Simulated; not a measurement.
# NaCl: one candidate structure, part 3 of 3

Where does NaCl go from the start given, random cell with space group Pnnm (No. 58)?

DFT PBE, scalar-relativistic, plane waves, PAW. The steps go on from the part before.

### 4 Variant: symmetry.detect false, ecutwfc 25.7 Ry

input.yaml

```yaml
crystal:
  lattice:
    - [2.3631316342, -4.1966351986, 0.0]
    - [2.3631316342, 4.1966351986, 0.0]
    - [0.0, 0.0, 5.6645570957]
  atoms:
    - { symbol: Na, position: [0.6652058786, 0.3347941214, 0.25] }
    - { symbol: Na, position: [0.3347941214, 0.6652058786, 0.75] }
    - { symbol: Cl, position: [0.6642554761, 0.3357445239, 0.75] }
    - { symbol: Cl, position: [0.3357445239, 0.6642554761, 0.25] }
  symmetry: { detect: false }
basis:
  ecutwfc: "25.7 Ry"
kpoints:
  mp_grid: { grid: [6, 6, 4] }
hamiltonian:
  xc: pbe
scf:
  occupations: { method: gaussian, width: 0.02 }
output:
  forces: true
  eigenvalues: true
  stress: true
relax:
  adjacent_minimum: "off"
  f_tol: 0.01
  max_steps: 80
  cell: { stress_tol: 0.05 }
```

Command:

```bash
$ dft run input.yaml --threads 1 --pin off --max-ram 2560MiB --backend cpu --events-out ev --progress --plain --runs-dir out
```

Log:

```text
Warning: basis.ecutwfc = 349.6663132609458 eV is below the records' recommended 420 eV, and the density's cutoff is lower with it unless basis.ecutrho_ratio is high enough to keep the records' density cutoff: compare with a run at a higher cutoff
Warning: RAYON_NUM_THREADS=1 ignored (pool sized by the plan → 1); use --threads N
The last accepted step is kept in <dir> (removed where the run ends without a failure and the disk answers)
the start keeps a symmetry that the run doesn't impose, so 4 atoms are moved at random by 1.00e-2 Å, to let the relaxation leave a saddle point. relax.escape_saddle: false keeps them in place
Engine: dft, aarch64-unknown-linux-gnu
Pseudopotentials: kind: paw
Pseudopotential: Na, paw, valence charge 9, recommended cutoff 420 eV (normal), Na.paw
Pseudopotential: Cl, paw, valence charge 7, recommended cutoff 420 eV (normal), Cl.paw
Functional definition: PBE
  parameter kappa = 0.804
  parameter beta = 0.06672455060314922
  exchange = pbe_x(kappa = kappa, mu = beta*pi^2/3)
  correlation = pbe_c(beta = beta)
Crystal: 4 atoms, lattice volume = 112.353 Å³
Basis set: ecut = 349.6663132609458 eV, 1679 PW (Γ), exchange–correlation on 60×60×72 points (8 copies of the dense FFT grid, shifted against one another)
Bands: 20, of which v1, the nominal top of the filled ones, is band 16 counted from 1 (15 counted from 0)
Symmetry: 1 space group operations
k-points: 76 of 144 (time reversal used)
Non-local potential: Na, projectors of the file, l = 0: 3, l = 1: 2, l = 2: 1
Non-local potential: Cl, projectors of the file, l = 0: 2, l = 1: 2, l = 2: 2
PAW form: soft (Blöchl's): semilocal exchange-correlation on the pseudo side does not see the compensation charge
PAW one-centre angular grid: Na, 110 points (default); XC on 64 Gauss nodes
PAW one-centre angular grid: Cl, 110 points (default); XC on 64 Gauss nodes
Initial density: superposition of atomic densities (neutral atoms: chi_scale 0, normalization atom), corrected by the library's trained network
Initial wavefunctions: pseudopotential atomic-orbital guess
Functional: x = pbe(κ = 0.804, μ = 0.2195149727645171), c = pbe(β = 0.06672455060314922)
SCF iter   1: F=—  HF=-5138.982052 eV  |F-HF|=—  |Δ(HF+E_count)|=         —  Δρ=6.16e-4  dr2=2.61e-4  ethr=1.77e-3  ⟨swp⟩=6.1  Hψ=6805  notcnv=0
preconditioner: auto → Resta (q_TF=auto, 2.213 Å⁻¹)  ε∞=1.9  [insulator: Δε(μ)=4.734 eV  Ē_g=19.140 eV  σ=0.020 eV  W_gap=1.00  n_scr=20 (ndim 8)  ℏωp=18.5 eV  f_vac=0.222  D(μ)=0.00/eV (n_scr^D=0)  ε∞_Penn≈1.9]
SCF iter   2: F=—  HF=-5138.979194 eV  |F-HF|=—  |Δ(HF+E_count)|=   2.86e-3  Δρ=3.50e-4  dr2=1.06e-4  ethr=8.15e-7  ⟨swp⟩=3.1  Hψ=3823  notcnv=0
SCF iter   3: F=—  HF=-5138.979193 eV  |F-HF|=—  |Δ(HF+E_count)|=   9.83e-7  Δρ=1.93e-4  dr2=3.28e-5  ethr=3.31e-7  ⟨swp⟩=2.1  Hψ=2589  notcnv=0
SCF iter   4: F=—  HF=-5138.978416 eV  |F-HF|=—  |Δ(HF+E_count)|=   7.77e-4  Δρ=7.26e-5  dr2=6.54e-6  ethr=1.02e-7  ⟨swp⟩=2.0  Hψ=2931  notcnv=0
SCF iter   5: F=—  HF=-5138.978415 eV  |F-HF|=—  |Δ(HF+E_count)|=   5.74e-7  Δρ=3.50e-5  dr2=1.04e-6  ethr=2.04e-8  ⟨swp⟩=2.0  Hψ=1946  notcnv=0
SCF iter   6: F=—  HF=-5138.978415 eV  |F-HF|=—  |Δ(HF+E_count)|=   2.67e-7  Δρ=1.21e-5  dr2=1.45e-7  ethr=3.26e-9  ⟨swp⟩=2.1  Hψ=2413  notcnv=0
SCF iter   7: F=-5138.978415 eV  HF=-5138.978415 eV  |F-HF|=1.38e-8  |Δ(HF+E_count)|=   2.24e-8  Δρ=4.91e-6  dr2=1.98e-8  ethr=3.13e-10  ⟨swp⟩=5.0  Hψ=5982  notcnv=0
SCF 1 converged in 7 iterations: F = -5138.978415 eV  dr2 = 1.98e-8
relax step   1: F+E_penalty+E_count = -5138.97841494 eV  Δ(F+E_penalty+E_count) = +0.000e0 eV  max|allowed force component| = 2.701e-2 eV/Å  Δτ_max = 0.0000 Å  P = -0.065 GPa  Ω = 112.353 Å³  (7 SCF iters, dr2 threshold 1.00e-7 eV, accepted)
Crystal: 4 atoms, lattice volume = 112.096 Å³
Basis set: ecut = 349.6663132609458 eV, 1675 PW (Γ), exchange–correlation on 60×60×72 points (8 copies of the dense FFT grid, shifted against one another)
Initial density: handed on by an earlier stage of this run
Initial wavefunctions: those handed on with the density
iter 1 solved again at ethr=1.83e-6 eV; its pass at ethr=3.10e-3 eV (dr2=5.85e-4 eV) is discarded
SCF iter   1: F=—  HF=-5138.980157 eV  |F-HF|=—  |Δ(HF+E_count)|=         —  Δρ=8.37e-4  dr2=6.42e-4  ethr=1.83e-6  ⟨swp⟩=3.0  Hψ=8696  notcnv=0
preconditioner: auto → Resta (q_TF=auto, 2.214 Å⁻¹)  ε∞=1.9  [insulator: Δε(μ)=4.737 eV  Ē_g=19.150 eV  σ=0.020 eV  W_gap=1.00  n_scr=20 (ndim 8)  ℏωp=18.6 eV  f_vac=0.223  D(μ)=0.00/eV (n_scr^D=0)  ε∞_Penn≈1.9]
SCF iter   2: F=—  HF=-5138.979939 eV  |F-HF|=—  |Δ(HF+E_count)|=   2.19e-4  Δρ=3.83e-4  dr2=1.05e-4  ethr=1.83e-6  ⟨swp⟩=2.0  Hψ=1968  notcnv=0
SCF iter   3: F=—  HF=-5138.979896 eV  |F-HF|=—  |Δ(HF+E_count)|=   4.26e-5  Δρ=6.72e-5  dr2=4.12e-6  ethr=3.27e-7  ⟨swp⟩=2.5  Hψ=2494  notcnv=0
SCF iter   4: F=—  HF=-5138.979075 eV  |F-HF|=—  |Δ(HF+E_count)|=   8.21e-4  Δρ=1.97e-5  dr2=2.38e-7  ethr=1.29e-8  ⟨swp⟩=2.0  Hψ=2736  notcnv=0
SCF iter   5: F=-5138.979075 eV  HF=-5138.979075 eV  |F-HF|=5.07e-8  |Δ(HF+E_count)|=   2.89e-7  Δρ=5.99e-6  dr2=3.13e-8  ethr=1.89e-10  ⟨swp⟩=5.7  Hψ=6812  notcnv=0
SCF 2 converged in 5 iterations: F = -5138.979075 eV  dr2 = 3.13e-8
relax step   2: F+E_penalty+E_count = -5138.97907513 eV  Δ(F+E_penalty+E_count) = -6.602e-4 eV  max|allowed force component| = 1.116e-2 eV/Å  Δτ_max = 0.0096 Å  P = -0.017 GPa  Ω = 112.096 Å³  energy of the carried Pulay correction = +2.491e-4 eV  (5 SCF iters, dr2 threshold 6.06e-8 eV, accepted)
Crystal: 4 atoms, lattice volume = 112.021 Å³
iter 1 solved again at ethr=6.38e-7 eV; its pass at ethr=3.10e-3 eV (dr2=2.04e-4 eV) is discarded
SCF iter   1: F=—  HF=-5138.980253 eV  |F-HF|=—  |Δ(HF+E_count)|=         —  Δρ=4.49e-4  dr2=1.42e-4  ethr=6.38e-7  ⟨swp⟩=2.1  Hψ=8471  notcnv=0
preconditioner: auto → Resta (q_TF=auto, 2.214 Å⁻¹)  ε∞=1.9  [insulator: Δε(μ)=4.741 eV  Ē_g=19.150 eV  σ=0.020 eV  W_gap=1.00  n_scr=20 (ndim 8)  ℏωp=18.6 eV  f_vac=0.223  D(μ)=0.00/eV (n_scr^D=0)  ε∞_Penn≈1.9]
SCF iter   2: F=—  HF=-5138.980223 eV  |F-HF|=—  |Δ(HF+E_count)|=   3.03e-5  Δρ=2.16e-4  dr2=3.02e-5  ethr=4.44e-7  ⟨swp⟩=2.7  Hψ=2495  notcnv=0
SCF iter   3: F=—  HF=-5138.979395 eV  |F-HF|=—  |Δ(HF+E_count)|=   8.28e-4  Δρ=3.22e-5  dr2=8.74e-7  ethr=9.45e-8  ⟨swp⟩=2.0  Hψ=2650  notcnv=0
SCF iter   4: F=—  HF=-5138.979398 eV  |F-HF|=—  |Δ(HF+E_count)|=   2.36e-6  Δρ=7.55e-6  dr2=5.63e-8  ethr=2.73e-9  ⟨swp⟩=2.8  Hψ=2556  notcnv=0
SCF iter   5: F=-5138.979398 eV  HF=-5138.979398 eV  |F-HF|=1.84e-10  |Δ(HF+E_count)|=   1.15e-7  Δρ=1.59e-6  dr2=3.57e-9  ethr=4.88e-11  ⟨swp⟩=5.1  Hψ=6719  notcnv=0
SCF 3 converged in 5 iterations: F = -5138.979398 eV  dr2 = 3.57e-9
relax step   3: F+E_penalty+E_count = -5138.97939766 eV  Δ(F+E_penalty+E_count) = -3.225e-4 eV  max|allowed force component| = 5.709e-4 eV/Å  Δτ_max = 0.0075 Å  P = -0.001 GPa  Ω = 112.021 Å³  energy of the carried Pulay correction = +3.217e-4 eV  (5 SCF iters, dr2 threshold 1.56e-8 eV, accepted)
Crystal: 4 atoms, lattice volume = 112.013 Å³
Basis set: ecut = 349.6663132609458 eV, 1683 PW (Γ), exchange–correlation on 60×60×72 points (8 copies of the dense FFT grid, shifted against one another)
iter 1 solved again at ethr=1.36e-7 eV; its pass at ethr=3.10e-3 eV (dr2=4.34e-5 eV) is discarded
SCF iter   1: F=—  HF=-5138.980260 eV  |F-HF|=—  |Δ(HF+E_count)|=         —  Δρ=2.04e-4  dr2=2.67e-5  ethr=1.36e-7  ⟨swp⟩=2.1  Hψ=8456  notcnv=0
preconditioner: auto → Resta (q_TF=auto, 2.214 Å⁻¹)  ε∞=1.9  [insulator: Δε(μ)=4.742 eV  Ē_g=19.150 eV  σ=0.020 eV  W_gap=1.00  n_scr=20 (ndim 8)  ℏωp=18.6 eV  f_vac=0.223  D(μ)=0.00/eV (n_scr^D=0)  ε∞_Penn≈1.9]
SCF iter   2: F=—  HF=-5138.979430 eV  |F-HF|=—  |Δ(HF+E_count)|=   8.30e-4  Δρ=9.96e-5  dr2=6.23e-6  ethr=8.34e-8  ⟨swp⟩=2.0  Hψ=2736  notcnv=0
SCF iter   3: F=—  HF=-5138.979433 eV  |F-HF|=—  |Δ(HF+E_count)|=   2.54e-6  Δρ=1.32e-5  dr2=1.40e-7  ethr=1.95e-8  ⟨swp⟩=2.1  Hψ=2327  notcnv=0
SCF iter   4: F=—  HF=-5138.979431 eV  |F-HF|=—  |Δ(HF+E_count)|=   1.77e-6  Δρ=3.58e-6  dr2=1.21e-8  ethr=4.37e-10  ⟨swp⟩=2.1  Hψ=2581  notcnv=0
SCF iter   5: F=—  HF=-5138.979431 eV  |F-HF|=—  |Δ(HF+E_count)|=   2.46e-8  Δρ=1.06e-6  dr2=1.26e-9  ethr=3.79e-11  ⟨swp⟩=2.0  Hψ=2579  notcnv=0
SCF iter   6: F=-5138.979431 eV  HF=-5138.979431 eV  |F-HF|=4.55e-11  |Δ(HF+E_count)|=   1.72e-9  Δρ=2.03e-7  dr2=2.49e-11  ethr=1.00e-12  ⟨swp⟩=3.0  Hψ=6389  notcnv=0
SCF 4 converged in 6 iterations: F = -5138.979431 eV  dr2 = 2.49e-11
relax step   4: F+E_penalty+E_count = -5138.97943101 eV  Δ(F+E_penalty+E_count) = -3.334e-5 eV  max|allowed force component| = 2.017e-3 eV/Å  Δτ_max = 0.0035 Å  P = +0.001 GPa  Ω = 112.013 Å³  energy of the carried Pulay correction = +3.290e-4 eV  (6 SCF iters, accepted)
Initial wavefunctions: pseudopotential atomic-orbital guess (no wavefunctions were taken with the density)
iter 1 solved again at ethr=4.49e-7 eV; its pass at ethr=3.10e-3 eV (dr2=1.44e-4 eV) is discarded
SCF iter   1: F=—  HF=-5138.979592 eV  |F-HF|=—  |Δ(HF+E_count)|=         —  Δρ=8.95e-5  dr2=4.40e-7  ethr=4.49e-7  ⟨swp⟩=3.1  Hψ=10708  notcnv=0
SCF iter   2: F=—  HF=-5138.979151 eV  |F-HF|=—  |Δ(HF+E_count)|=   4.41e-4  Δρ=4.51e-5  dr2=1.12e-7  ethr=1.38e-9  ⟨swp⟩=2.5  Hψ=2925  notcnv=0
SCF iter   3: F=—  HF=-5138.979278 eV  |F-HF|=—  |Δ(HF+E_count)|=   1.27e-4  Δρ=1.18e-5  dr2=8.34e-9  ethr=3.52e-10  ⟨swp⟩=2.0  Hψ=2581  notcnv=0
SCF iter   4: F=—  HF=-5138.979287 eV  |F-HF|=—  |Δ(HF+E_count)|=   9.50e-6  Δρ=8.13e-7  dr2=1.21e-10  ethr=2.61e-11  ⟨swp⟩=2.0  Hψ=2586  notcnv=0
SCF iter   5: F=-5138.979287 eV  HF=-5138.979287 eV  |F-HF|=7.71e-10  |Δ(HF+E_count)|=   2.46e-8  Δρ=2.77e-7  dr2=2.48e-11  ethr=1.00e-12  ⟨swp⟩=4.4  Hψ=5489  notcnv=0
SCF 5 converged in 5 iterations: F = -5138.979287 eV  dr2 = 2.48e-11
relax step   5: F+E_penalty+E_count = -5138.97928744 eV  Δ(F+E_penalty+E_count) = +1.436e-4 eV  max|allowed force component| = 2.020e-3 eV/Å  Δτ_max = 0.0000 Å  P = -0.003 GPa  Ω = 112.013 Å³  stress off target by 2.14e-2 GPa  SCF on the basis re-selected at this cell (its energy is not comparable with the rows above)  (5 SCF iters)
basis re-selected at this cell: Δ(F+E_penalty+E_count) = +1.436e-4 eV, ΔP = -0.004 GPa vs the last step (what re-selecting the basis moved, of the pressure what is left beyond the Pulay correction that the steps carried, after the strain that the cell walked since its last selection, with what the two solves' SCF thresholds leave and, on support functions, any second-order correction that the steps lacked; it is no measure of the basis error at this ecutwfc). This SCF's stress stands 2.14e-2 GPa from its target on what of the cell is left free (relax.cell.stress_tol is 5.00e-2 GPa) and its largest allowed force component is 2.02e-3 eV/Å (relax.f_tol is 1.00e-2 eV/Å): within both
WARN: the relaxation ended near the 8 symmetry operations of its rattled start. A stable structure does so, and so can a saddle point along a move or strain that wasn't checked. `relax.random_displacement` or `relax.escape_saddle: true` tries the moves, and a distorted `crystal.lattice` a strain
SCF converged after 5 iterations
Free energy (F): -5138.979287 eV
Harris-Foulkes:  -5138.979287 eV  (|F-HF|=7.71e-10)
Internal energy: -5138.979287 eV  (E = F + TS)
E sigma→0 (E₀):  -5138.979287 eV
Fermi energy:    1.964373 eV
--- Per-component energies (eV) ---
  E_band       = -518.302273
  E_kinetic    = 565.583792
  E_local      = -3455.765598  (includes V_loc(G=0)·N_el)
  E_nonlocal   = 286.970062
  E_hartree    = 1252.389151
  E_xc         = -293.796376
  E_vxc        = -346.211874  (∫ρ·V_xc dr)
  E_paw        = -1845.103829  (= ΣΔE_a)
  E_vpaw       = -73.657146  (= ΣTr[D̂ρ^β])
  E_aug_tail   = 0.000311  (compensation charges beyond the density's cutoff)
  E_ewald      = -1649.256800
  E_smearing   = -0.000000  (= −TS)
  E_closure    = -0.000000  (closes the sum)
  Σ components = -5138.979287   (vs F -5138.979287, Δ=0.00e0)
--- Forces (eV/Å), atoms counted from 1 ---
  atom   1  Na     0.00002025    -0.00201994    -0.00079164
  atom   2  Na     0.00077577    -0.00000959    -0.00077372
  atom   3  Cl    -0.00051868     0.00002909     0.00039118
  atom   4  Cl    -0.00027715     0.00200051     0.00113247
  max |Σ_I F_I| component: 4.17e-5 eV/Å
--- Stress (GPa, compression-positive) ---
        0.014172      -0.000922      -0.000004
       -0.000922      -0.021380      -0.000030
       -0.000004      -0.000030      -0.002792
  P = ⅓ Tr σ = -0.0033 GPa (-0.033 kbar)
--- Band table (eV; the first three rows and the last of 76) ---
  k-point 0: bands = ["-49.4321", "-49.4312", "-21.3568", "-21.3559", "-21.3550", "-21.3504", "-21.3491", "-21.3380", "-12.8821", "-12.5663", "-1.7934", "-1.1480", "-1.1250", "-0.7046", "-0.7001", "-0.4063", "4.3350", "7.1216", "9.2123", "9.3178"]
  k-point 1: bands = ["-49.4319", "-49.4313", "-21.3558", "-21.3549", "-21.3534", "-21.3512", "-21.3501", "-21.3414", "-12.8303", "-12.6065", "-1.6826", "-1.0864", "-1.0657", "-0.7729", "-0.7652", "-0.7393", "4.8935", "7.0043", "8.9849", "9.0655"]
  k-point 2: bands = ["-49.4316", "-49.4316", "-21.3536", "-21.3536", "-21.3525", "-21.3524", "-21.3486", "-21.3485", "-12.7127", "-12.7125", "-1.3112", "-1.3111", "-0.9331", "-0.9327", "-0.9186", "-0.9182", "6.0811", "6.0813", "9.1397", "9.1403"]
  k-point 75: bands = ["-49.4316", "-49.4316", "-21.3643", "-21.3643", "-21.3543", "-21.3543", "-21.3420", "-21.3420", "-12.6633", "-12.6632", "-1.8954", "-1.8951", "-0.9975", "-0.9971", "-0.6413", "-0.6412", "6.8657", "6.8660", "9.1728", "9.1732"]
--- Relaxed structure (4 steps of the walk, 4 accepted, 1 SCFs on fresh bases) ---
  F+E_penalty+E_count = -5138.97928744 eV   max|allowed force component| = 2.020e-3 eV/Å   (the final SCF, on the basis selected at the relaxed cell)
  cell:  # Å, volume = 112.0133 Å³
    - [2.378794180972078, -4.162142093686444, -3.582575257360734e-6]
    - [2.3790163124552817, 4.1622671762609516, 4.765358308266325e-6]
    - [1.4175981622685009e-6, 5.6339595980822985e-6, 5.656384773138903]
  atoms:
    - { symbol: Na, position: [0.6655873160566796, 0.3344371540327475, 0.25064962442011024] }
    - { symbol: Na, position: [0.33342005729233826, 0.6663823280794072, 0.7506302547699899] }
    - { symbol: Cl, position: [0.6652583591524198, 0.3346953584563993, 0.7505508081904583] }
    - { symbol: Cl, position: [0.33400448479736056, 0.6660784011405697, 0.2505076449215615] }
```

Run time: 64 s. Hardware: 1 thread of Arm Neoverse V2, shared host; peak memory 0.41 GiB.

| run | ending | energy change | pressure (GPa) | gap (eV) | force (eV/Å) | cycles | time |
| --- | --- | --- | --- | --- | --- | --- | --- |
| step 3 | converged | 0 | 0.0 | 4.74 | 0.00 | - | 33 s |
| variant | converged | +1.7 meV/atom | 0.0 | 4.74 | 0.00 | - | 64 s |

Changing the use of symmetry and cutoff moves the energy by +1.7 meV/atom. The lower cutoff gives the higher energy: the smaller basis describes the state less well. The log warns that the cutoff is under what these potentials recommend, so the shift is basis error. Cost: 64 s against 33 s.

### 5 Results

This closing draws on all 3 parts. Changes of volume or cell count from the first structure of part 1.

Formation energies count from the elements, computed with the same settings in runs not shown here.

| quantity | value |
| --- | --- |
| cell | a = 4.782 Å, b = 4.782 Å, c = 5.656 Å, α = 90.00°, β = 90.00°, γ = 120.00° |
| space group | P6_3/mmc (No. 194) |
| volume | 28.00 Å³/atom |
| gap on the mesh | 4.74 eV |
| formation energy from the elements | -1.817 eV/atom |

In words: The structure ended in another space group than at the start: Pnnm to P6_3/mmc. With -1.82 eV/atom it lies under the elements, which doesn't yet make it stable against other compounds of them.

The gaps are Kohn-Sham values of a semilocal functional, not quasiparticle or optical gaps. Such gaps usually fall short of the measured ones.
